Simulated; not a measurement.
**MoWN2: under pressure**

This session takes MoWN2 and sets out to follow cell and modes under pressure.

Program: an electronic-structure code. Level of theory: DFT PBE, scalar-relativistic, plane waves, PAW. These are calculated values, not measurements.

2 further runs of the same task are left out: 1 that didn't finish, 1 set aside as unsound or not needed.

**1. The structure to begin with**

The structure is trigonal, space group R-3m (No. 166). The conventional cell has a = 3.235 Å, b = 3.235 Å, c = 13.567 Å, α = 90.00°, β = 90.00°, γ = 120.00°. Mo (site symmetry -3m) is surrounded by 6 N at 2.20 Å. W (site symmetry -3m) is surrounded by 6 N at 2.16 Å. N (site symmetry 3m) has 3 W at 2.16 Å and 3 Mo at 2.20 Å as nearest neighbours.

Structure file:

```
Mo W N
1.0
     1.61761    0.93393    4.52238
    -1.61761    0.93393    4.52238
     0.00000   -1.86785    4.52238
Mo W N
1 1 2
Direct
  0.50000 0.50000 0.50000
  0.00000 0.00000 0.00000
  0.74719 0.74719 0.74719
  0.25281 0.25281 0.25281
```

This is a trial structure built by rule; it need not be a known or stable form of this composition.

This cell was relaxed beforehand with the same method: volume 10.25 Å³/atom, gap on the mesh none (metal).

It is a trial structure (swap of W by Mo on half of its sites in WN), so another structure or a mixture of phases may lie lower.

**2. The cell under 3 GPa**

At a set pressure the run lowers the enthalpy E + PV, so the energy alone may rise along the way.

input.yaml

```yaml
crystal:
  lattice:
    - [1.6176083533, 0.9339266182, 4.5223827726]
    - [-1.6176083533, 0.9339266182, 4.5223827726]
    - [0.0, -1.8678532364, 4.5223827726]
  atoms:
    - { symbol: Mo, position: [0.5, 0.5, 0.5] }
    - { symbol: W, position: [0.0, 0.0, 0.0] }
    - { symbol: "N", position: [0.7471851534, 0.7471851534, 0.7471851534] }
    - { symbol: "N", position: [0.2528148466, 0.2528148466, 0.2528148466] }
basis:
  ecutwfc: 420
kpoints:
  mp_grid: { grid: [18, 18, 18] }
hamiltonian:
  xc: pbe
scf:
  occupations: { method: fermi_dirac, width: 0.15 }
output:
  forces: true
  stress: true
  eigenvalues: true
relax:
  adjacent_minimum: "off"
  f_tol: 0.001
  max_steps: 60
  cell: { stress_tol: 0.02, p_target: 3.0 }
```

Run with:

```sh
$ dft run input.yaml --threads 1 --pin off --max-ram 3072MiB --backend cpu --events-out ev --progress --plain --runs-dir out
```

The program printed:

```text
Warning: RAYON_NUM_THREADS=1 ignored (pool sized by the plan → 1); use --threads N
basis.fft_grid_basis auto: the FFT boxes are laid along the combinations [[1, 0, -1], [0, 1, -1], [0, 0, 1]] of the cell's own vectors, 3.235, 3.235 and 4.893 Å long. The dense box has 24×24×36 points. Along the cell's own vectors, as sized, it would have 36×36×36, 2.25 times as many. Of the 12 symmetry operations that the crystal satisfies within crystal.symmetry.tolerance (time reversal apart; of a slab, those that keep its plane) the dense box along the cell's own vectors carries 12, and the one as laid loses 8 of those. basis.fft_grid_basis: typed keeps the cell's own vectors: state it where this run's energies or levels are differenced outside the engine with another run's, or held beside a run that keeps those vectors.
band count auto-derived: 24 (N_el = 38.0; filled up to band 19; 23 by the electrons, moments and atoms)
Engine: dft, x86_64-unknown-linux-gnu
Pseudopotentials: kind: paw
Pseudopotential: Mo, paw, valence charge 14, recommended cutoff 420 eV (normal), Mo.paw
Pseudopotential: W, paw, valence charge 14, recommended cutoff 420 eV (normal), W.paw
Pseudopotential: N, paw, valence charge 5, recommended cutoff 420 eV (normal), N.paw
Functional definition: PBE
  parameter kappa = 0.804
  parameter beta = 0.06672455060314922
  exchange = pbe_x(kappa = kappa, mu = beta*pi^2/3)
  correlation = pbe_c(beta = beta)
Crystal: 4 atoms, lattice volume = 40.993 Å³
Basis set: ecut = 420 eV, 831 PW (Γ), FFT grids on a1−a3, a2−a3, a3, exchange–correlation on 48×48×72 points (8 copies of the dense FFT grid, shifted against one another)
Bands: 24, of which v1, the nominal top of the filled ones, is band 19 counted from 1 (18 counted from 0)
Symmetry: 12 space group operations
Space group: R-3m (ITA 166), of the structure as read, at distance tolerance 3.4e-5 Å
k-points: 580 of 5832
Non-local potential: Mo, projectors of the file, l = 0: 3, l = 1: 2, l = 2: 2, l = 3: 1
Non-local potential: W, projectors of the file, l = 0: 3, l = 1: 2, l = 2: 2, l = 3: 1
Non-local potential: N, projectors of the file, l = 0: 2, l = 1: 2, l = 2: 1
PAW form: soft (Blöchl's): semilocal exchange-correlation on the pseudo side does not see the compensation charge
PAW one-centre angular grid: Mo, 590 points (default); XC on 64 Gauss nodes
PAW one-centre angular grid: W, 590 points (default); XC on 64 Gauss nodes
PAW one-centre angular grid: N, 110 points (default); XC on 64 Gauss nodes
Initial density: superposition of atomic densities (neutral atoms: chi_scale 0, normalization atom), corrected by the library's trained network
Initial wavefunctions: pseudopotential atomic-orbital guess
Functional: x = pbe(κ = 0.804, μ = 0.2195149727645171), c = pbe(β = 0.06672455060314922)
SCF iter   1: F=—  HF=-16108.494575 eV  |F-HF|=—  |Δ(HF+E_count)|=         —  Δρ=8.47e-3  dr2=2.93e-2  ethr=1.77e-3  ⟨swp⟩=5.1  Hψ=137909  notcnv=0  defer=14
automatic band count: the SCF goes on with 29 bands, as 24 were too few: the levels above may hold too much charge
preconditioner: auto → Kerker (q_TF=auto, 2.694 Å⁻¹)  [metal: Δε(μ)=0.004 eV  Ē_g=11.539 eV  σ=0.150 eV  W_gap=0.01  n_scr=14 (ndim 8)  ℏωp=27.2 eV  f_vac=0.000  D(μ)=3.03/eV (n_scr^D=28)]
SCF iter   2: F=—  HF=-16108.494033 eV  |F-HF|=—  |Δ(HF+E_count)|=   5.42e-4  Δρ=4.53e-3  dr2=8.86e-3  ethr=7.71e-5  ⟨swp⟩=1.0  Hψ=21462  notcnv=0  defer=12
SCF iter   3: F=—  HF=-16108.493958 eV  |F-HF|=—  |Δ(HF+E_count)|=   7.49e-5  Δρ=4.38e-4  dr2=9.06e-5  ethr=2.33e-5  ⟨swp⟩=1.0  Hψ=16453  notcnv=0  defer=12
SCF iter   4: F=—  HF=-16108.493954 eV  |F-HF|=—  |Δ(HF+E_count)|=   4.46e-6  Δρ=1.05e-4  dr2=5.73e-6  ethr=2.38e-7  ⟨swp⟩=2.3  Hψ=21119  notcnv=0  defer=12
SCF iter   5: F=—  HF=-16108.493953 eV  |F-HF|=—  |Δ(HF+E_count)|=   4.83e-7  Δρ=2.59e-5  dr2=1.93e-7  ethr=1.51e-8  ⟨swp⟩=1.7  Hψ=18658  notcnv=0  defer=12
SCF iter   6: F=-16108.493953 eV  HF=-16108.493953 eV  |F-HF|=4.44e-9  |Δ(HF+E_count)|=   8.09e-9  Δρ=4.41e-6  dr2=9.55e-9  ethr=2.63e-10  ⟨swp⟩=6.8  Hψ=62619  notcnv=0
SCF 1 converged in 6 iterations: F = -16108.493953 eV  dr2 = 9.55e-9
relax step   1: F+E_penalty+E_count = -16108.49395329 eV  Δ(F+E_penalty+E_count) = +0.000e0 eV  max|allowed force component| = 3.248e-5 eV/Å  Δτ_max = 0.0000 Å  P = +0.001 GPa  Ω = 40.993 Å³  (6 SCF iters, dr2 threshold 1.00e-7 eV, accepted)
Crystal: 4 atoms, lattice volume = 40.509 Å³
Basis set: ecut = 420 eV, 813 PW (Γ), FFT grids on a1−a3, a2−a3, a3, exchange–correlation on 48×48×72 points (8 copies of the dense FFT grid, shifted against one another)
Bands: 29, of which v1, the nominal top of the filled ones, is band 19 counted from 1 (18 counted from 0)
Initial density: handed on by an earlier stage of this run
Initial wavefunctions: those handed on with the density
iter 1 solved again at ethr=1.29e-5 eV; its pass at ethr=3.10e-3 eV (dr2=4.89e-3 eV) is discarded
SCF iter   1: F=—  HF=-16108.489983 eV  |F-HF|=—  |Δ(HF+E_count)|=         —  Δρ=2.96e-3  dr2=4.70e-3  ethr=1.29e-5  ⟨swp⟩=2.2  Hψ=76752  notcnv=0
preconditioner: auto → Kerker (q_TF=auto, 2.699 Å⁻¹)  [metal: Δε(μ)=0.003 eV  Ē_g=11.670 eV  σ=0.150 eV  W_gap=0.01  n_scr=14 (ndim 8)  ℏωp=27.4 eV  f_vac=0.000  D(μ)=2.96/eV (n_scr^D=28)]
SCF iter   2: F=—  HF=-16108.489456 eV  |F-HF|=—  |Δ(HF+E_count)|=   5.27e-4  Δρ=1.52e-3  dr2=1.36e-3  ethr=1.24e-5  ⟨swp⟩=1.0  Hψ=16820  notcnv=0
SCF iter   3: F=—  HF=-16108.489233 eV  |F-HF|=—  |Δ(HF+E_count)|=   2.24e-4  Δρ=2.13e-4  dr2=2.18e-5  ethr=3.59e-6  ⟨swp⟩=1.0  Hψ=16820  notcnv=0
SCF iter   4: F=—  HF=-16108.489229 eV  |F-HF|=—  |Δ(HF+E_count)|=   4.14e-6  Δρ=2.52e-5  dr2=2.17e-7  ethr=5.73e-8  ⟨swp⟩=1.5  Hψ=17294  notcnv=0
iter 5 did not close the SCF: its close was put off for the readings that it lacked (scf_convergence_deferred on its scf_iter line)
SCF iter   5: F=-16108.489229 eV  HF=-16108.489229 eV  |F-HF|=2.09e-8  |Δ(HF+E_count)|=   3.99e-8  Δρ=9.40e-6  dr2=3.27e-8  ethr=5.70e-10  ⟨swp⟩=2.0  Hψ=23269  notcnv=0
SCF iter   6: F=-16108.489229 eV  HF=-16108.489229 eV  |F-HF|=3.78e-10  |Δ(HF+E_count)|=   5.10e-9  Δρ=1.39e-6  dr2=9.12e-10  ethr=8.62e-11  ⟨swp⟩=2.0  Hψ=46054  notcnv=0
SCF 2 converged in 6 iterations: F = -16108.489229 eV  dr2 = 9.12e-10
relax step   2: F+E_penalty+E_count = -16108.48922853 eV  Δ(F+E_penalty+E_count) = +4.725e-3 eV  max|allowed force component| = 2.088e-2 eV/Å  Δτ_max = 0.0006 Å  P = +4.089 GPa  Ω = 40.509 Å³  energy of the carried Pulay correction = +1.481e-3 eV  (6 SCF iters, dr2 threshold 4.00e-7 eV, accepted)
Crystal: 4 atoms, lattice volume = 40.639 Å³
Basis set: ecut = 420 eV, 819 PW (Γ), FFT grids on a1−a3, a2−a3, a3, exchange–correlation on 48×48×72 points (8 copies of the dense FFT grid, shifted against one another)
iter 1 solved again at ethr=1.18e-6 eV; its pass at ethr=3.10e-3 eV (dr2=4.50e-4 eV) is discarded
SCF iter   1: F=—  HF=-16108.491840 eV  |F-HF|=—  |Δ(HF+E_count)|=         —  Δρ=8.68e-4  dr2=4.46e-4  ethr=1.18e-6  ⟨swp⟩=2.0  Hψ=72989  notcnv=0
preconditioner: auto → Kerker (q_TF=auto, 2.698 Å⁻¹)  [metal: Δε(μ)=0.002 eV  Ē_g=11.626 eV  σ=0.150 eV  W_gap=0.00  n_scr=14 (ndim 8)  ℏωp=27.3 eV  f_vac=0.000  D(μ)=2.99/eV (n_scr^D=28)]
SCF iter   2: F=—  HF=-16108.491797 eV  |F-HF|=—  |Δ(HF+E_count)|=   4.32e-5  Δρ=4.46e-4  dr2=1.31e-4  ethr=1.17e-6  ⟨swp⟩=1.0  Hψ=16820  notcnv=0
SCF iter   3: F=—  HF=-16108.491782 eV  |F-HF|=—  |Δ(HF+E_count)|=   1.49e-5  Δρ=6.34e-5  dr2=2.29e-6  ethr=3.44e-7  ⟨swp⟩=1.0  Hψ=16820  notcnv=0
iter 4 did not close the SCF: its close was put off for the readings that it lacked (scf_convergence_deferred on its scf_iter line)
SCF iter   4: F=-16108.491781 eV  HF=-16108.491781 eV  |F-HF|=1.89e-8  |Δ(HF+E_count)|=   5.71e-7  Δρ=9.72e-6  dr2=4.02e-8  ethr=6.03e-9  ⟨swp⟩=1.3  Hψ=17008  notcnv=0
iter 5 did not close the SCF: its close was put off for the readings that it lacked (scf_convergence_deferred on its scf_iter line)
SCF iter   5: F=-16108.491781 eV  HF=-16108.491781 eV  |F-HF|=3.29e-9  |Δ(HF+E_count)|=   8.69e-9  Δρ=3.45e-6  dr2=5.01e-9  ethr=1.06e-10  ⟨swp⟩=2.0  Hψ=22480  notcnv=0
SCF iter   6: F=-16108.491781 eV  HF=-16108.491781 eV  |F-HF|=5.64e-11  |Δ(HF+E_count)|=  8.71e-10  Δρ=6.22e-7  dr2=1.48e-10  ethr=1.32e-11  ⟨swp⟩=1.2  Hψ=43664  notcnv=0
SCF 3 converged in 6 iterations: F = -16108.491781 eV  dr2 = 1.48e-10
relax step   3: F+E_penalty+E_count = -16108.49178118 eV  Δ(F+E_penalty+E_count) = -2.553e-3 eV  max|allowed force component| = 8.139e-3 eV/Å  Δτ_max = 0.0004 Å  P = +2.977 GPa  Ω = 40.639 Å³  energy of the carried Pulay correction = +1.082e-3 eV  (6 SCF iters, dr2 threshold 4.00e-7 eV, accepted)
[... 12 lines left out ...]
relax step   4: F+E_penalty+E_count = -16108.49175393 eV  Δ(F+E_penalty+E_count) = +2.725e-5 eV  max|allowed force component| = 4.667e-3 eV/Å  Δτ_max = 0.0003 Å  P = +2.994 GPa  Ω = 40.637 Å³  energy of the carried Pulay correction = +1.088e-3 eV  (6 SCF iters, dr2 threshold 4.14e-9 eV, accepted)
[... 16 lines left out ...]
relax step   5: F+E_penalty+E_count = -16108.49173099 eV  Δ(F+E_penalty+E_count) = +2.295e-5 eV  max|allowed force component| = 1.395e-4 eV/Å  Δτ_max = 0.0004 Å  P = +3.001 GPa  Ω = 40.636 Å³  energy of the carried Pulay correction = +1.093e-3 eV  (8 SCF iters, dr2 threshold 1.36e-9 eV, accepted)
[... 16 lines left out ...]
relax step   6: F+E_penalty+E_count = -16108.49067175 eV  Δ(F+E_penalty+E_count) = +1.059e-3 eV  max|allowed force component| = 1.282e-4 eV/Å  Δτ_max = 0.0000 Å  P = +2.965 GPa  Ω = 40.636 Å³  stress off target by 4.36e-2 GPa  SCF on the basis re-selected at this cell (its energy is not comparable with the rows above)  (9 SCF iters)
[... 16 lines left out ...]
relax step   7: F+E_penalty+E_count = -16108.49060499 eV  Δ(F+E_penalty+E_count) = +6.675e-5 eV  max|allowed force component| = 6.452e-6 eV/Å  Δτ_max = 0.0000 Å  P = +3.000 GPa  Ω = 40.631 Å³  energy of the carried Pulay correction = +1.316e-5 eV  (7 SCF iters, dr2 threshold 4.75e-9 eV, accepted)
iter 1 solved again at ethr=2.89e-8 eV; its pass at ethr=3.10e-3 eV (dr2=1.10e-5 eV) is discarded
SCF iter   1: F=—  HF=-16108.490593 eV  |F-HF|=—  |Δ(HF+E_count)|=         —  Δρ=8.08e-7  dr2=1.39e-10  ethr=2.89e-8  ⟨swp⟩=2.7  Hψ=113456  notcnv=0
eigensolver tolerance schedule: the retry pair's looser diagonalisation over-reported the residual by 79285.09 of it (diagonalisation noise at 2.84 of the residual, at the tolerance the schedule requests for it); recorded, not acted on — ethr = c·dr2/N_el stays at c = 1.0e-1
SCF iter   2: F=—  HF=-16108.490596 eV  |F-HF|=—  |Δ(HF+E_count)|=   2.64e-6  Δρ=3.46e-7  dr2=1.79e-11  ethr=1.00e-12  ⟨swp⟩=3.8  Hψ=38175  notcnv=0
SCF iter   3: F=—  HF=-16108.490596 eV  |F-HF|=—  |Δ(HF+E_count)|=  7.28e-12  Δρ=2.25e-7  dr2=7.45e-12  ethr=1.00e-12  ⟨swp⟩=1.0  Hψ=16820  notcnv=0
iter 4 did not close the SCF: its close was put off for the readings that it lacked (scf_convergence_deferred on its scf_iter line)
SCF iter   4: F=-16108.490596 eV  HF=-16108.490596 eV  |F-HF|=9.09e-12  |Δ(HF+E_count)|=  3.64e-12  Δρ=1.24e-8  dr2=2.86e-14  ethr=1.00e-12  ⟨swp⟩=1.0  Hψ=16820  notcnv=0
iter 5 did not close the SCF: its close was put off for the readings that it lacked (scf_convergence_deferred on its scf_iter line)
SCF iter   5: F=-16108.490596 eV  HF=-16108.490596 eV  |F-HF|=3.64e-12  |Δ(HF+E_count)|=  7.28e-12  Δρ=2.59e-9  dr2=1.59e-15  ethr=1.00e-12  ⟨swp⟩=1.0  Hψ=16820  notcnv=0
iter 6 did not close the SCF: its close was put off for the readings that it lacked (scf_convergence_deferred on its scf_iter line)
SCF iter   6: F=-16108.490596 eV  HF=-16108.490596 eV  |F-HF|=7.28e-12  |Δ(HF+E_count)|=  3.64e-12  Δρ=6.34e-10  dr2=1.77e-16  ethr=1.00e-12  ⟨swp⟩=1.0  Hψ=16820  notcnv=0
iter 7 did not close the SCF: its close was put off for the readings that it lacked (scf_convergence_deferred on its scf_iter line)
SCF iter   7: F=-16108.490596 eV  HF=-16108.490596 eV  |F-HF|=3.64e-12  |Δ(HF+E_count)|=  1.82e-12  Δρ=3.66e-10  dr2=4.14e-17  ethr=1.00e-12  ⟨swp⟩=1.0  Hψ=16820  notcnv=0
SCF iter   8: F=-16108.490596 eV  HF=-16108.490596 eV  |F-HF|=9.09e-12  |Δ(HF+E_count)|=  3.64e-12  Δρ=1.45e-10  dr2=5.75e-18  ethr=1.00e-12  ⟨swp⟩=1.7  Hψ=36729  notcnv=0
SCF 8 converged in 8 iterations: F = -16108.490596 eV  dr2 = 5.75e-18
relax step   8: F+E_penalty+E_count = -16108.49059611 eV  Δ(F+E_penalty+E_count) = +8.878e-6 eV  max|allowed force component| = 6.827e-6 eV/Å  Δτ_max = 0.0000 Å  P = +3.000 GPa  Ω = 40.631 Å³  stress off target by 1.31e-3 GPa  SCF on the basis re-selected at this cell (its energy is not comparable with the rows above)  (8 SCF iters)
basis re-selected at this cell: Δ(F+E_penalty+E_count) = +8.878e-6 eV, ΔP = -0.000 GPa vs the last step (what re-selecting the basis moved, of the pressure what is left beyond the Pulay correction that the steps carried, after the strain that the cell walked since its last selection, with what the two solves' SCF thresholds leave and, on support functions, any second-order correction that the steps lacked; it is no measure of the basis error at this ecutwfc). This SCF's stress stands 1.31e-3 GPa from its target on what of the cell is left free (relax.cell.stress_tol is 2.00e-2 GPa) and its largest allowed force component is 6.83e-6 eV/Å (relax.f_tol is 1.00e-3 eV/Å): within both
SCF converged after 8 iterations
Free energy (F): -16108.490596 eV
Harris-Foulkes:  -16108.490596 eV  (|F-HF|=9.09e-12)
Internal energy: -16108.272836 eV  (E = F + TS)
E sigma→0 (E₀):  -16108.381716 eV
Entropy (-TS):   -0.217760 eV (-54.440 meV/atom)
Fermi energy:    21.836476 eV
--- Per-component energies (eV) ---
  E_band       = -56.387951
  E_kinetic    = 1159.882562
  E_local      = -1550.761887  (includes V_loc(G=0)·N_el)
  E_nonlocal   = 235.234909
  E_hartree    = 514.519757
  E_xc         = -571.764967
  E_vxc        = -622.396431  (∫ρ·V_xc dr)
  E_paw        = -12018.559436  (= ΣΔE_a)
  E_vpaw       = -307.386796  (= ΣTr[D̂ρ^β])
  E_aug_tail   = 0.000178  (compensation charges beyond the density's cutoff)
  E_ewald      = -3876.823951
  E_smearing   = -0.217760  (= −TS)
  E_closure    = 0.000000  (closes the sum)
  Σ components = -16108.490596   (vs F -16108.490596, Δ=0.00e0)
--- Forces (eV/Å), atoms counted from 1 ---
  atom   1  Mo     0.00000000     0.00000000    -0.00000000
  atom   2  W      0.00000000     0.00000000     0.00000000
  atom   3  N     -0.00000000     0.00000000     0.00000683
  atom   4  N      0.00000000    -0.00000000    -0.00000683
  max |Σ_I F_I| component: 3.47e-18 eV/Å
--- Stress (GPa, compression-positive) ---
        3.000143       0.000000       0.000000
        0.000000       3.000143       0.000000
        0.000000       0.000000       2.998690
  P = ⅓ Tr σ = 2.9997 GPa (29.997 kbar)
--- Band table (eV; the first three rows and the last of 580) ---
  k-point 0: bands = ["-53.5197", "-40.1677", "-17.8671", "-17.7194", "-17.7194", "-14.2876", "-14.1679", "-14.1679", "3.4329", "6.7278", "12.0514", "13.5231", "13.5231", "18.3258", "18.3258", "18.3285", "18.3285", "19.0963", "20.4610", "21.2775", "21.2775", "23.5631", "23.5631", "23.7853", "25.3459", "25.9222", "28.9625", "28.9625", "32.3237"]
  k-point 1: bands = ["-53.5192", "-40.1666", "-17.8639", "-17.7296", "-17.7216", "-14.2878", "-14.1796", "-14.1705", "3.4927", "6.6587", "12.1283", "13.5645", "13.6305", "17.6698", "17.7922", "18.3859", "18.8997", "19.1082", "20.5700", "21.3535", "21.7613", "23.3212", "23.5007", "23.7344", "25.4697", "26.2358", "28.8282", "28.9001", "32.4531"]
  k-point 2: bands = ["-53.5179", "-40.1638", "-17.8546", "-17.7589", "-17.7281", "-14.2883", "-14.2130", "-14.1780", "3.6654", "6.4764", "12.3387", "13.6851", "13.9280", "16.8143", "17.3085", "17.7979", "19.3469", "19.4883", "20.8673", "21.5812", "22.6319", "22.8675", "23.3318", "23.5936", "25.8905", "26.7350", "28.6464", "28.7293", "32.8267"]
  k-point 579: bands = ["-53.5196", "-40.1685", "-17.8181", "-17.7182", "-17.7182", "-14.3715", "-14.1712", "-14.1712", "4.5196", "5.2412", "14.7925", "14.7925", "15.0832", "15.4313", "15.4313", "15.5175", "20.3821", "20.3821", "20.4493", "20.4493", "20.4739", "20.7545", "25.0106", "25.0106", "26.2433", "26.2433", "27.8876", "27.9334", "35.3871"]
--- Relaxed structure (6 steps of the walk, 6 accepted, 2 SCFs on fresh bases) ---
  F+E_penalty+E_count = -16108.49059611 eV   max|allowed force component| = 6.827e-6 eV/Å   (the final SCF, on the basis selected at the relaxed cell)
  cell:  # Å, volume = 40.6315 Å³
    - [1.6137871315011998, 0.9317204347869718, 4.50380121860317]
    - [-1.6137871315011998, 0.9317204347869718, 4.50380121860317]
    - [7.334470942729147e-34, -1.8634408695739435, 4.50380121860317]
  atoms:
    - { symbol: Mo, position: [0.5000000000000001, 0.5000000000000001, 0.5000000000000001] }
    - { symbol: W, position: [-3.9956892454070094e-21, -3.99568924540697e-21, -3.995689245407042e-21] }
    - { symbol: N, position: [0.7473155486479521, 0.7473155486479521, 0.7473155486479521] }
    - { symbol: N, position: [0.25268445135204815, 0.25268445135204815, 0.25268445135204815] }
```

Wall time 2.8 min (1 thread of Intel Xeon Platinum 8488C (Sapphire Rapids), shared host); peak memory 0.86 GiB.

The steps of the relaxation:

| step | E - E(step 1) (eV/cell) | largest force component (eV/Å) | pressure (GPa) | volume (Å³) |
| --- | --- | --- | --- | --- |
| 1 | 0.0000 | 0.0000 | 0.00 | 40.99 |
| 2 | 0.0047 | 0.0209 | 4.09 | 40.51 |
| 3 | 0.0022 | 0.0081 | 2.98 | 40.64 |
| 4 | 0.0022 | 0.0047 | 2.99 | 40.64 |
| 5 | 0.0022 | 0.0001 | 3.00 | 40.64 |
| 6 | 0.0033 | 0.0001 | 2.96 | 40.64 |
| 7 | 0.0033 | 0.0000 | 3.00 | 40.63 |
| 8 | 0.0034 | 0.0000 | 3.00 | 40.63 |

Step 1 is the start. Steps 6, 8 each repeat the geometry before them on a plane-wave basis chosen anew, so the energy can jump there without any move.

Lengths and angles in the start's conventional setting:

«Before» is this run's own start.

|  | before | after | change |
| --- | --- | --- | --- |
| a (Å) | 3.235 | 3.228 | -0.2 % |
| b (Å) | 3.235 | 3.228 | -0.2 % |
| c (Å) | 13.567 | 13.511 | -0.4 % |
| volume (Å³/atom) | 10.25 | 10.16 | -0.9 % |
| shortest distance (Å) | 2.164 | 2.159 | -0.2 % |
| space group (0.01 Å) | R-3m | R-3m | same |

Forces and stress were held to the start's 12 operations: a distortion of lower symmetry was not tested.

(Continued in part 2 of 4.)
